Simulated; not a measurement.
# SiC5: from a guess to a relaxed structure, part 3 of 3

Where does this trial cell of SiC5 go when cell and atoms are let free?

DFT PBE, scalar-relativistic, plane waves, PAW. The steps go on from the part before.

## 7. Relaxation on the finer mesh

The end of the coarse run is made exact in the group found at a tolerance of 0.06 Å and reduced to its primitive cell.

The input, input.yaml:

```yaml
crystal:
  lattice:
    - [0.0, 3.0697490687, 3.0697490687]
    - [3.0697490687, 0.0, 3.0697490687]
    - [3.0697490687, 3.0697490687, 0.0]
  atoms:
    - { symbol: Si, position: [0.0, 0.0, 0.0] }
    - { symbol: C, position: [0.75, 0.75, 0.75] }
    - { symbol: C, position: [0.3404307796, 0.9787076613, 0.3404307796] }
    - { symbol: C, position: [0.3404307796, 0.3404307796, 0.9787076613] }
    - { symbol: C, position: [0.3404307796, 0.3404307796, 0.3404307796] }
    - { symbol: C, position: [0.9787076613, 0.3404307796, 0.3404307796] }
basis:
  ecutwfc: 420
kpoints:
  mp_grid: { grid: [10, 10, 10] }
hamiltonian:
  xc: pbe
scf:
  occupations: { method: gaussian, width: 0.1 }
output:
  forces: true
  stress: true
  eigenvalues: true
relax:
  adjacent_minimum: "off"
  f_tol: 0.01
  max_steps: 80
  cell: { stress_tol: 0.05 }
```

Started as:

```bash
dft run input.yaml --threads 1 --pin off --max-ram 2560MiB --backend cpu --events-out ev --progress --plain --runs-dir out
```

The program printed:

```text
Warning: RAYON_NUM_THREADS=1 ignored (pool sized by the plan → 1); use --threads N
Engine: dft, x86_64-unknown-linux-gnu
Pseudopotentials: kind: paw
Pseudopotential: Si, paw, valence charge 4, recommended cutoff 420 eV (normal), Si.paw
Pseudopotential: C, paw, valence charge 4, recommended cutoff 420 eV (normal), C.paw
Functional definition: PBE
  parameter kappa = 0.804
  parameter beta = 0.06672455060314922
  exchange = pbe_x(kappa = kappa, mu = beta*pi^2/3)
  correlation = pbe_c(beta = beta)
Crystal: 6 atoms, lattice volume = 57.855 Å³
Basis set: ecut = 420 eV, 1139 PW (Γ), exchange–correlation on 60×60×60 points (8 copies of the dense FFT grid, shifted against one another)
Bands: 18, of which v1, the nominal top of the filled ones, is band 12 counted from 1 (11 counted from 0)
Symmetry: 24 space group operations
Space group: F-43m (ITA 216), of the structure as read, at distance tolerance 3.9e-5 Å
k-points: 47 of 1000 (time reversal used)
Non-local potential: Si, projectors of the file, l = 0: 2, l = 1: 2, l = 2: 2
Non-local potential: C, projectors of the file, l = 0: 2, l = 1: 2, l = 2: 1
PAW form: soft (Blöchl's): semilocal exchange-correlation on the pseudo side does not see the compensation charge
PAW one-centre angular grid: Si, 110 points (default); XC on 64 Gauss nodes
PAW one-centre angular grid: C, 110 points (default); XC on 64 Gauss nodes
Initial density: superposition of atomic densities (neutral atoms: chi_scale 0, normalization atom), corrected by the library's trained network
Initial wavefunctions: pseudopotential atomic-orbital guess
Functional: x = pbe(κ = 0.804, μ = 0.2195149727645171), c = pbe(β = 0.06672455060314922)
SCF iter   1: F=—  HF=-1870.595555 eV  |F-HF|=—  |Δ(HF+E_count)|=         —  Δρ=2.89e-2  dr2=1.07e0  ethr=1.77e-3  ⟨swp⟩=5.7  Hψ=4653  notcnv=0
preconditioner: auto → Kerker (q_TF=auto, 2.356 Å⁻¹)  [metal: Δε(μ)=0.016 eV  Ē_g=9.364 eV  σ=0.100 eV  W_gap=0.09  n_scr=14 (ndim 8)  ℏωp=23.9 eV  f_vac=0.000  D(μ)=2.59/eV (n_scr^D=14)]
SCF iter   2: F=—  HF=-1870.508334 eV  |F-HF|=—  |Δ(HF+E_count)|=   8.72e-2  Δρ=1.54e-2  dr2=3.16e-1  ethr=1.77e-3  ⟨swp⟩=1.0  Hψ=1222  notcnv=0
SCF iter   3: F=—  HF=-1870.475554 eV  |F-HF|=—  |Δ(HF+E_count)|=   3.28e-2  Δρ=2.64e-3  dr2=4.24e-3  ethr=1.32e-3  ⟨swp⟩=1.9  Hψ=927  notcnv=0
SCF iter   4: F=—  HF=-1870.475400 eV  |F-HF|=—  |Δ(HF+E_count)|=   1.54e-4  Δρ=6.72e-4  dr2=5.33e-4  ethr=1.77e-5  ⟨swp⟩=2.2  Hψ=1130  notcnv=0
SCF iter   5: F=—  HF=-1870.475381 eV  |F-HF|=—  |Δ(HF+E_count)|=   1.88e-5  Δρ=1.75e-4  dr2=2.13e-5  ethr=2.22e-6  ⟨swp⟩=1.1  Hψ=832  notcnv=0
SCF iter   6: F=—  HF=-1870.475387 eV  |F-HF|=—  |Δ(HF+E_count)|=   6.07e-6  Δρ=7.12e-5  dr2=4.75e-6  ethr=8.88e-8  ⟨swp⟩=2.3  Hψ=1332  notcnv=0  defer=35
SCF iter   7: F=-1870.475387 eV  HF=-1870.475387 eV  |F-HF|=1.68e-8  |Δ(HF+E_count)|=   1.32e-7  Δρ=6.57e-6  dr2=4.02e-8  ethr=4.17e-10  ⟨swp⟩=6.9  Hψ=4092  notcnv=0
SCF 1 converged in 7 iterations: F = -1870.475387 eV  dr2 = 4.02e-8
relax step   1: F+E_penalty+E_count = -1870.47538719 eV  Δ(F+E_penalty+E_count) = +0.000e0 eV  max|allowed force component| = 7.828e-3 eV/Å  Δτ_max = 0.0000 Å  P = +0.261 GPa  Ω = 57.855 Å³  (7 SCF iters, dr2 threshold 1.00e-7 eV, accepted)
Crystal: 6 atoms, lattice volume = 57.993 Å³
Initial density: handed on by an earlier stage of this run
Initial wavefunctions: those handed on with the density
iter 1 solved again at ethr=8.12e-8 eV; its pass at ethr=3.10e-3 eV (dr2=1.95e-5 eV) is discarded
SCF iter   1: F=—  HF=-1870.475120 eV  |F-HF|=—  |Δ(HF+E_count)|=         —  Δρ=1.27e-4  dr2=1.55e-5  ethr=8.12e-8  ⟨swp⟩=2.3  Hψ=5388  notcnv=0
preconditioner: auto → Kerker (q_TF=auto, 2.355 Å⁻¹)  [metal: Δε(μ)=0.040 eV  Ē_g=9.219 eV  σ=0.100 eV  W_gap=0.22  n_scr=14 (ndim 8)  ℏωp=23.9 eV  f_vac=0.000  D(μ)=3.20/eV (n_scr^D=26)]
SCF iter   2: F=—  HF=-1870.475119 eV  |F-HF|=—  |Δ(HF+E_count)|=   8.95e-7  Δρ=7.39e-5  dr2=5.38e-6  ethr=6.47e-8  ⟨swp⟩=1.0  Hψ=846  notcnv=0
iter 3 did not close the SCF: its close was put off for the readings that it lacked (scf_convergence_deferred on its scf_iter line)
SCF iter   3: F=-1870.475118 eV  HF=-1870.475118 eV  |F-HF|=4.26e-9  |Δ(HF+E_count)|=   1.16e-6  Δρ=1.02e-5  dr2=5.75e-8  ethr=2.24e-8  ⟨swp⟩=2.3  Hψ=1301  notcnv=0
iter 4 did not close the SCF: its close was put off for the readings that it lacked (scf_convergence_deferred on its scf_iter line)
SCF iter   4: F=-1870.475118 eV  HF=-1870.475118 eV  |F-HF|=1.12e-9  |Δ(HF+E_count)|=   1.63e-8  Δρ=2.53e-6  dr2=4.42e-9  ethr=2.40e-10  ⟨swp⟩=2.4  Hψ=1365  notcnv=0
iter 5 did not close the SCF: its close was put off for the readings that it lacked (scf_convergence_deferred on its scf_iter line)
SCF iter   5: F=-1870.475118 eV  HF=-1870.475118 eV  |F-HF|=1.26e-10  |Δ(HF+E_count)|=  2.05e-11  Δρ=5.52e-7  dr2=3.38e-10  ethr=1.84e-11  ⟨swp⟩=2.8  Hψ=1401  notcnv=0
SCF iter   6: F=-1870.475118 eV  HF=-1870.475118 eV  |F-HF|=6.59e-12  |Δ(HF+E_count)|=  2.71e-11  Δρ=1.29e-7  dr2=1.21e-11  ethr=1.41e-12  ⟨swp⟩=1.0  Hψ=2347  notcnv=0
SCF 2 converged in 6 iterations: F = -1870.475118 eV  dr2 = 1.21e-11
relax step   2: F+E_penalty+E_count = -1870.47511755 eV  Δ(F+E_penalty+E_count) = +2.696e-4 eV  max|allowed force component| = 4.984e-3 eV/Å  Δτ_max = 0.0007 Å  P = +0.063 GPa  Ω = 57.993 Å³  energy of the carried Pulay correction = -3.804e-4 eV  (6 SCF iters, dr2 threshold 1.71e-7 eV, accepted)
Crystal: 6 atoms, lattice volume = 58.020 Å³
iter 1 solved again at ethr=1.73e-8 eV; its pass at ethr=3.10e-3 eV (dr2=4.15e-6 eV) is discarded
SCF iter   1: F=—  HF=-1870.475049 eV  |F-HF|=—  |Δ(HF+E_count)|=         —  Δρ=5.58e-5  dr2=4.01e-6  ethr=1.73e-8  ⟨swp⟩=1.1  Hψ=4878  notcnv=0
preconditioner: auto → Kerker (q_TF=auto, 2.355 Å⁻¹)  [metal: Δε(μ)=0.040 eV  Ē_g=9.217 eV  σ=0.100 eV  W_gap=0.22  n_scr=14 (ndim 8)  ℏωp=23.9 eV  f_vac=0.000  D(μ)=3.20/eV (n_scr^D=26)]
SCF iter   2: F=—  HF=-1870.475050 eV  |F-HF|=—  |Δ(HF+E_count)|=   1.10e-6  Δρ=3.12e-5  dr2=1.30e-6  ethr=1.67e-8  ⟨swp⟩=1.0  Hψ=846  notcnv=0
iter 3 did not close the SCF: its close was put off for the readings that it lacked (scf_convergence_deferred on its scf_iter line)
SCF iter   3: F=-1870.475049 eV  HF=-1870.475049 eV  |F-HF|=4.74e-9  |Δ(HF+E_count)|=   2.47e-7  Δρ=3.35e-6  dr2=9.79e-9  ethr=5.43e-9  ⟨swp⟩=2.0  Hψ=1294  notcnv=0
iter 4 did not close the SCF: its close was put off for the readings that it lacked (scf_convergence_deferred on its scf_iter line)
SCF iter   4: F=-1870.475049 eV  HF=-1870.475049 eV  |F-HF|=1.13e-10  |Δ(HF+E_count)|=  1.64e-10  Δρ=1.23e-6  dr2=5.82e-10  ethr=4.08e-11  ⟨swp⟩=2.3  Hψ=1382  notcnv=0
iter 5 did not close the SCF: its close was put off for the readings that it lacked (scf_convergence_deferred on its scf_iter line)
SCF iter   5: F=-1870.475049 eV  HF=-1870.475049 eV  |F-HF|=1.68e-11  |Δ(HF+E_count)|=  4.55e-13  Δρ=2.66e-7  dr2=7.80e-11  ethr=2.42e-12  ⟨swp⟩=2.2  Hψ=1418  notcnv=0
SCF iter   6: F=-1870.475049 eV  HF=-1870.475049 eV  |F-HF|=4.55e-13  |Δ(HF+E_count)|=  2.73e-12  Δρ=6.20e-8  dr2=3.14e-12  ethr=1.00e-12  ⟨swp⟩=1.5  Hψ=1917  notcnv=0
SCF 3 converged in 6 iterations: F = -1870.475049 eV  dr2 = 3.14e-12
relax step   3: F+E_penalty+E_count = -1870.47504949 eV  Δ(F+E_penalty+E_count) = +6.805e-5 eV  max|allowed force component| = 2.681e-3 eV/Å  Δτ_max = 0.0001 Å  P = +0.014 GPa  Ω = 58.020 Å³  energy of the carried Pulay correction = -4.534e-4 eV  (6 SCF iters, dr2 threshold 9.91e-9 eV, accepted)
Initial wavefunctions: pseudopotential atomic-orbital guess (no wavefunctions were taken with the density)
iter 1 solved again at ethr=1.77e-7 eV; its pass at ethr=3.10e-3 eV (dr2=4.24e-5 eV) is discarded
SCF iter   1: F=—  HF=-1870.475479 eV  |F-HF|=—  |Δ(HF+E_count)|=         —  Δρ=1.35e-5  dr2=1.74e-8  ethr=1.77e-7  ⟨swp⟩=3.1  Hψ=6836  notcnv=0
eigensolver tolerance schedule: the retry pair's looser diagonalisation over-reported the residual by 2434.21 of it (diagonalisation noise at 0.16 of the residual, at the tolerance the schedule requests for it); recorded, not acted on — ethr = c·dr2/N_el stays at c = 1.0e-1
SCF iter   2: F=—  HF=-1870.475481 eV  |F-HF|=—  |Δ(HF+E_count)|=   1.73e-6  Δρ=7.23e-6  dr2=4.55e-9  ethr=7.25e-11  ⟨swp⟩=2.7  Hψ=1548  notcnv=0
iter 3 did not close the SCF: its close was put off for the readings that it lacked (scf_convergence_deferred on its scf_iter line)
SCF iter   3: F=-1870.475481 eV  HF=-1870.475481 eV  |F-HF|=3.46e-11  |Δ(HF+E_count)|=   1.09e-8  Δρ=4.84e-7  dr2=3.82e-11  ethr=1.90e-11  ⟨swp⟩=2.0  Hψ=1371  notcnv=0
iter 4 did not close the SCF: its close was put off for the readings that it lacked (scf_convergence_deferred on its scf_iter line)
SCF iter   4: F=-1870.475481 eV  HF=-1870.475481 eV  |F-HF|=1.82e-12  |Δ(HF+E_count)|=  4.39e-11  Δρ=1.16e-7  dr2=5.17e-12  ethr=1.00e-12  ⟨swp⟩=1.0  Hψ=846  notcnv=0
iter 5 did not close the SCF: its close was put off for the readings that it lacked (scf_convergence_deferred on its scf_iter line)
SCF iter   5: F=-1870.475481 eV  HF=-1870.475481 eV  |F-HF|=2.27e-13  |Δ(HF+E_count)|=  2.27e-13  Δρ=2.13e-8  dr2=2.00e-13  ethr=1.00e-12  ⟨swp⟩=1.0  Hψ=846  notcnv=0
iter 6 did not close the SCF: its close was put off for the readings that it lacked (scf_convergence_deferred on its scf_iter line)
SCF iter   6: F=-1870.475481 eV  HF=-1870.475481 eV  |F-HF|=6.82e-13  |Δ(HF+E_count)|=  1.14e-12  Δρ=8.52e-9  dr2=7.40e-14  ethr=1.00e-12  ⟨swp⟩=1.0  Hψ=846  notcnv=0
SCF iter   7: F=-1870.475481 eV  HF=-1870.475481 eV  |F-HF|=2.27e-13  |Δ(HF+E_count)|=  6.82e-13  Δρ=1.49e-9  dr2=1.47e-15  ethr=1.00e-12  ⟨swp⟩=2.0  Hψ=2124  notcnv=0
SCF 4 converged in 7 iterations: F = -1870.475481 eV  dr2 = 1.47e-15
relax step   4: F+E_penalty+E_count = -1870.47548115 eV  Δ(F+E_penalty+E_count) = -4.317e-4 eV  max|allowed force component| = 2.775e-3 eV/Å  Δτ_max = 0.0000 Å  P = +0.026 GPa  Ω = 58.020 Å³  stress off target by 2.64e-2 GPa  SCF on the basis re-selected at this cell (its energy is not comparable with the rows above)  (7 SCF iters)
basis re-selected at this cell: Δ(F+E_penalty+E_count) = -4.317e-4 eV, ΔP = +0.012 GPa vs the last step (what re-selecting the basis moved, of the pressure what is left beyond the Pulay correction that the steps carried, after the strain that the cell walked since its last selection, with what the two solves' SCF thresholds leave and, on support functions, any second-order correction that the steps lacked; it is no measure of the basis error at this ecutwfc). This SCF's stress stands 2.64e-2 GPa from its target on what of the cell is left free (relax.cell.stress_tol is 5.00e-2 GPa) and its largest allowed force component is 2.77e-3 eV/Å (relax.f_tol is 1.00e-2 eV/Å): within both
SCF converged after 7 iterations
Free energy (F): -1870.475481 eV
Harris-Foulkes:  -1870.475481 eV  (|F-HF|=2.27e-13)
Internal energy: -1870.459472 eV  (E = F + TS)
E sigma→0 (E₀):  -1870.467477 eV
Entropy (-TS):   -0.016009 eV (-2.668 meV/atom)
Fermi energy:    7.563058 eV
--- Per-component energies (eV) ---
  E_band       = 24.395846
  E_kinetic    = 450.892332
  E_local      = -515.648751  (includes V_loc(G=0)·N_el)
  E_nonlocal   = 165.655996
  E_hartree    = 141.807551
  E_xc         = -287.587834
  E_vxc        = -333.801344  (∫ρ·V_xc dr)
  E_paw        = -1001.056703  (= ΣΔE_a)
  E_vpaw       = -26.317516  (= ΣTr[D̂ρ^β])
  E_aug_tail   = 0.000026  (compensation charges beyond the density's cutoff)
  E_ewald      = -824.522091
  E_smearing   = -0.016009  (= −TS)
  E_closure    = 0.000000  (closes the sum)
  Σ components = -1870.475481   (vs F -1870.475481, Δ=0.00e0)
--- Forces (eV/Å), atoms counted from 1 ---
  atom   1  Si    -0.00000000    -0.00000000    -0.00000000
  atom   2  C     -0.00000000    -0.00000000    -0.00000000
  atom   3  C     -0.00277493     0.00277493    -0.00277493
  atom   4  C     -0.00277493    -0.00277493     0.00277493
  atom   5  C      0.00277493     0.00277493     0.00277493
  atom   6  C      0.00277493    -0.00277493    -0.00277493
  max |Σ_I F_I| component: 2.73e-16 eV/Å
--- Stress (GPa, compression-positive) ---
        0.026350      -0.000000      -0.000000
       -0.000000       0.026350       0.000000
       -0.000000       0.000000       0.026350
  P = ⅓ Tr σ = 0.0264 GPa (0.264 kbar)
--- Band table (eV; the first three rows and the last of 47) ---
  k-point 0: bands = ["-12.8072", "-3.5931", "-1.3516", "-1.3516", "-1.3516", "2.6723", "4.3930", "4.3930", "4.3930", "5.2920", "5.2920", "5.9281", "6.5139", "6.5139", "6.5139", "12.7955", "12.7955", "12.7955"]
  k-point 1: bands = ["-12.7850", "-3.7516", "-1.3751", "-1.3751", "-1.2124", "2.4434", "4.1219", "4.4228", "4.4228", "5.0061", "5.0061", "6.3677", "6.9157", "7.0008", "7.0008", "12.5454", "12.6822", "12.6822"]
  k-point 2: bands = ["-12.7256", "-4.1022", "-1.4332", "-1.4332", "-0.9230", "1.8606", "4.0160", "4.0667", "4.0667", "5.1793", "5.1793", "7.0396", "7.7808", "7.8241", "7.8241", "12.0697", "12.2599", "12.2599"]
  k-point 46: bands = ["-12.4876", "-3.6666", "-3.4644", "-2.7723", "-0.6854", "2.5962", "3.3133", "4.3060", "5.7198", "6.3878", "6.8001", "7.2937", "7.5425", "9.0226", "9.0331", "11.3572", "12.4017", "12.8520"]
--- Relaxed structure (3 steps of the walk, 3 accepted, 1 SCFs on fresh bases) ---
  F+E_penalty+E_count = -1870.47548115 eV   max|allowed force component| = 2.775e-3 eV/Å   (the final SCF, on the basis selected at the relaxed cell)
  cell:  # Å, volume = 58.0195 Å³
    - [-1.3025044759089353e-33, 3.072661651643907, 3.072661651643907]
    - [3.072661651643907, 2.824746870736493e-33, 3.072661651643907]
    - [3.072661651643907, 3.072661651643907, 2.4967322961188397e-33]
  atoms:
    - { symbol: Si, position: [-3.8630099448088e-21, -1.6555775370170694e-21, 4.966719686355842e-21] }
    - { symbol: C, position: [0.75, 0.75, 0.75] }
    - { symbol: C, position: [0.3403637904203364, 0.9789086287389913, 0.3403637904203364] }
    - { symbol: C, position: [0.3403637904203364, 0.3403637904203364, 0.9789086287389913] }
    - { symbol: C, position: [0.3403637904203364, 0.3403637904203364, 0.3403637904203364] }
    - { symbol: C, position: [0.9789086287389913, 0.3403637904203364, 0.3403637904203364] }
```

Wall time 21 s (1 thread of Intel Xeon at 2.70GHz, shared host); peak memory 0.39 GiB.

The steps of the relaxation:

| step | energy from step 1 (eV/cell) | largest force component (eV/Å) | pressure (GPa) | volume (Å³) |
| --- | --- | --- | --- | --- |
| 1 | 0.0000 | 0.0078 | 0.26 | 57.85 |
| 2 | 0.0003 | 0.0050 | 0.06 | 57.99 |
| 3 | 0.0003 | 0.0027 | 0.01 | 58.02 |
| 4 | -0.0001 | 0.0028 | 0.03 | 58.02 |

Step 1 is the start. Step 4 repeats the geometry before it on a plane-wave basis chosen anew for that cell, so its energy need not be comparable with the rows above.

Lengths and angles in the start's conventional setting:

|  | before | after | change |
| --- | --- | --- | --- |
| a (Å) | 6.139 | 6.145 | +0.1 % |
| b (Å) | 6.139 | 6.145 | +0.1 % |
| c (Å) | 6.139 | 6.145 | +0.1 % |
| volume (Å³/atom) | 9.64 | 9.67 | +0.3 % |
| shortest distance (Å) | 1.570 | 1.571 | 0.0 % |
| space group (0.01 Å) | F-43m | F-43m | same |

The run keeps the 24 symmetry operations of the start, so it could not have lowered the symmetry.

## 8. A run with other settings

Changes to input.yaml since step 7:

```diff
@@ -20,6 +20,8 @@
   occupations: { method: gaussian, width: 0.1 }
+  convergence: { dr2_threshold: 1.0e-20 }
+  max_iter: 80
 output:
   forces: true
+  eigenvalues: true
   stress: true
-  eigenvalues: true
 relax:
```

Started as:

```bash
dft run input.yaml --threads 1 --pin off --max-ram 2560MiB --backend cpu --events-out ev --progress --plain --runs-dir out
```

The program printed, cut to the lines that bear on the results:

```text
Warning: RAYON_NUM_THREADS=1 ignored (pool sized by the plan → 1); use --threads N
[...]
[... 4 set-up lines as earlier in the session ...]
[...]
Crystal: 6 atoms, lattice volume = 57.855 Å³
[...]
  atoms:
    - { symbol: Si, position: [-2.0234829383163767e-21, -2.7592937409124276e-21, 5.702530488952759e-21] }
    - { symbol: C, position: [0.7500000000000001, 0.7500000000000001, 0.7500000000000001] }
    - { symbol: C, position: [0.3403637434688336, 0.9789087695934997, 0.3403637434688336] }
    - { symbol: C, position: [0.3403637434688336, 0.3403637434688336, 0.9789087695934997] }
    - { symbol: C, position: [0.3403637434688336, 0.3403637434688336, 0.3403637434688336] }
    - { symbol: C, position: [0.9789087695934997, 0.3403637434688336, 0.3403637434688336] }
```

It took 38 s on 1 thread of Intel Xeon at 2.70GHz, shared host; peak memory 0.38 GiB.

## 9. A look at that input

The program finished normally. Convergence says nothing about whether the input makes sense.

Look at the input: scf.convergence.dr2_threshold is 1.0e-20. The risk: threshold needlessly tight. No harm here: the energy lies within 1 meV an atom of the sound run's.

To undo it: delete scf.convergence.dr2_threshold (the default then holds).

```csv
run,ending,energy change,pressure (GPa),gap (eV),force (eV/Å),cycles,time
step 7,converged,0,0.0,0.00,0.00,-,21 s
altered,converged,0.0 meV/atom,0.0,0.00,0.00,-,38 s
```

With the changed convergence setting the energy agrees within 0.5 meV/atom. Cost: 38 s against 21 s.

## 10. Outcome

This closing draws on all 3 parts. Changes of volume or cell count from the first structure of part 1.

| quantity | value |
| --- | --- |
| symmetry at the end (tolerance 0.05 Å) | space group F-43m (No. 216) |
| conventional cell | a = 6.145 Å, b = 6.145 Å, c = 6.145 Å, α = 90.00°, β = 90.00°, γ = 90.00° |
| volume | 9.67 Å³/atom |
| energy over the elements | +3.34 eV/atom |
| gap on the mesh | none (metal) |

What this shows: The space group F-43m (No. 216) is kept, and the volume per atom shrinks by 34.7 % from the first guess. With a positive formation energy it can't be a ground state. No finished test with a distortion of lower symmetry is shown, so the end may be a saddle point. Other magnetic orders were not searched.
